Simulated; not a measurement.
# At⁺ in [Xe] 4f14 5d9.75 6s2 6p4 6d0.25: an all-electron calculation

What are the levels of the astatine ion At+, how large are its shells, and how does its energy divide?

Method: scalar-relativistic Kohn-Sham, r2SCAN, spin-polarised, spherical densities, finite nucleus; open shells are filled with parallel spins first. Code: a radial shooting solver on a logarithmic mesh, Libxc functionals.

**1. What is computed**

| Property | Result |
| --- | --- |
| element | astatine (Z = 85) |
| charge | +1 |
| electrons | 84 |
| configuration | [Xe] 4f14 5d9.75 6s2 6p4 6d0.25 |
| nuclear rms radius | 5.5391 fm |

In the logs a row gives level, spin channel, occupation and eigenvalue; Etot, Ekin, Encl (electron-nucleus), Eh (Hartree) and Exc are energies, all in hartree; err is the last residual, it the number of iterations.

**2. The calculation**

The run's settings:

```text
Z 85
configuration [Xe] 4f14 5d9.75 6s2 6p4 6d0.25
relativity scalar-relativistic
functional r2scan,r2scan
spin polarised
nucleus finite rms 5.5391 fm
c 137.035999084
```

Started as:

```bash
$ python run_ks.py task.json out
```

The same process makes all the runs of this session.

What it wrote:

```text
1s      1   1.0000       -3527.33792671
2s      1   1.0000        -641.02800366
2p      1   3.0000        -545.32454574
3s      1   1.0000        -157.20105011
3p      1   3.0000        -129.93831539
3d      1   5.0000        -103.30507123
4s      1   1.0000         -37.63433810
4p      1   3.0000         -28.66930638
4d      1   5.0000         -18.62398383
4f      1   7.0000          -7.65477921
5s      1   1.0000          -7.40313805
5p      1   3.0000          -4.81757066
5d      1   5.0000          -1.90721713
6s      1   1.0000          -1.12141275
6p      1   3.0000          -0.60625507
6d      1   0.2500          -0.14811316
1s      2   1.0000       -3527.33545373
2s      2   1.0000        -641.02578440
2p      2   3.0000        -545.32166516
3s      2   1.0000        -157.19992941
3p      2   3.0000        -129.93674280
3d      2   5.0000        -103.30272257
4s      2   1.0000         -37.63069974
4p      2   3.0000         -28.66593621
4d      2   5.0000         -18.62001710
4f      2   7.0000          -7.65005546
5s      2   1.0000          -7.38784972
5p      2   3.0000          -4.80314616
5d      2   4.7500          -1.88837384
6s      2   1.0000          -1.05378442
6p      2   1.0000          -0.53169127
6d      2   0.0000          -0.10477705
Etot -22861.871797749023
Ekin 26101.99709630212
Encl -57235.640173290914
Eh 8683.050984867852
Exc -411.2797056280783
err 1.0068418958523918e-06
it 12
```

Wall time 0.37 s (1 thread of Arm Neoverse N1, shared host); peak memory 0.24 GiB.

Residual by iteration: 1.2e+01, 5.4e+00, 1.1e+00, 2.4e-01, 3.5e-02, 2.9e-03, 1.9e-04, 8.4e-05, 3.9e-05, 1.2e-05, 1.0e-06, 1.0e-06.

**3. Radial structure**

Sizes of the orbitals, from the radial functions (bohr):

```csv
level,occupation,energy (eV),<r>,outermost maximum (interpolated),90 % within,nodes
1s up,1,-95984,0.01529,0.00930,0.0281,0
1s down,1,-95984,0.01529,0.00930,0.0281,0
2s up,1,-17443.3,0.06430,0.0543,0.100,1
2s down,1,-17443.2,0.06430,0.0543,0.100,1
2p up,3,-14839.0,0.05883,0.0456,0.0961,0
2p down,3,-14839.0,0.05883,0.0456,0.0961,0
3s up,1,-4277.7,0.1658,0.153,0.243,2
3s down,1,-4277.6,0.1658,0.153,0.243,2
3p up,3,-3535.8,0.1684,0.154,0.252,1
3p down,3,-3535.8,0.1684,0.154,0.252,1
3d up,5,-2811.1,0.1529,0.126,0.237,0
3d down,5,-2811.0,0.1529,0.126,0.237,0
4s up,1,-1024.1,0.3632,0.343,0.520,3
4s down,1,-1024.0,0.3632,0.343,0.520,3
4p up,3,-780.13,0.3880,0.363,0.561,2
4p down,3,-780.04,0.3880,0.363,0.561,2
4d up,5,-506.78,0.4062,0.368,0.603,1
4d down,5,-506.68,0.4062,0.368,0.603,1
4f up,7,-208.30,0.4178,0.328,0.657,0
4f down,7,-208.17,0.4177,0.328,0.657,0
5s up,1,-201.45,0.7904,0.737,1.12,4
5s down,1,-201.03,0.7906,0.737,1.12,4
5p up,3,-131.09,0.8949,0.819,1.28,3
5p down,3,-130.70,0.8948,0.819,1.28,3
5d up,5,-51.898,1.118,0.962,1.66,2
5d down,4.75,-51.385,1.112,0.961,1.65,2
6s up,1,-30.515,1.923,1.71,2.77,5
6s down,1,-28.675,1.905,1.69,2.75,5
6p up,3,-16.497,2.417,2.10,3.52,4
6p down,1,-14.468,2.435,2.09,3.58,4
6d up,0.25,-4.030,4.456,3.35,6.96,3
```

Radial density 4πr²ρ:

```csv
r (bohr),4πr²ρ (e/bohr)
0.000589,6.873
0.000960,13.92
0.00155,26.75
0.00253,48.64
0.00408,78.97
0.00665,109.6
0.0108,119.6
0.0175,107.2
0.0283,123.3
0.0461,163.0
0.0745,131.6
0.121,152.0
0.196,103.6
0.320,105.5
0.517,52.81
0.841,27.72
1.36,10.53
2.22,3.767
3.58,0.7234
5.83,0.04499
```

Electron localisation function: r (bohr), ELF and a bar.

```
 0.000589  1.00 ##############################
 0.000960  1.00 ##############################
  0.00155  1.00 ##############################
  0.00253  1.00 ##############################
  0.00408  1.00 ##############################
  0.00665  0.98 ##############################
   0.0108  0.88 ###########################
   0.0175  0.43 #############
   0.0283  0.44 #############
   0.0461  0.74 ######################
   0.0745  0.39 ############
    0.121  0.64 ###################
    0.196  0.40 ############
    0.320  0.66 ####################
    0.517  0.43 #############
    0.841  0.63 ###################
     1.36  0.40 ############
     2.22  0.63 ###################
     3.58  0.37 ###########
     5.83  0.01
```

Radial Coulomb (F) and exchange (G) integrals, eV:

```csv
integral,shells,value
F0,"6d, 6d",5.538
F2,"6d, 6d",2.823
F4,"6d, 6d",1.835
F0,"6d, 6p",6.819
F2,"6d, 6p",2.821
G1,"6d, 6p",2.755
G3,"6d, 6p",1.715
F0,"6d, 6s",7.052
G2,"6d, 6s",1.174
F0,"6d, 5d",7.351
```

X-ray form factor f at sin θ/λ (1/Å): 0.05: 82.80, 0.15: 75.73, 0.25: 67.47, 0.4: 56.95, 0.6: 45.98, 1: 31.82, 1.5: 21.19.

**4. What came out**

```
                        quantity                   value
                    total energy     -22861.8718 hartree
exchange-correlation share of it                  1.80 %
                            −T/E                  1.1417
          highest occupied level        6d up, -4.030 eV
    most extended occupied level  6d up, <r> = 4.46 bohr
 radius at density 0.001 e/bohr³               4.37 bohr
    maxima of the radial density                       4
```

6 principal shells are occupied and 4 maxima appear in the radial density; where shells overlap, one shows as a shoulder or not at all. −T/E is 1.142: with relativity the kinetic term as defined here no longer equals −E. This is not the tabulated ground configuration, so its levels and sizes aren't those of the ground state, and no measured value stands beside it.
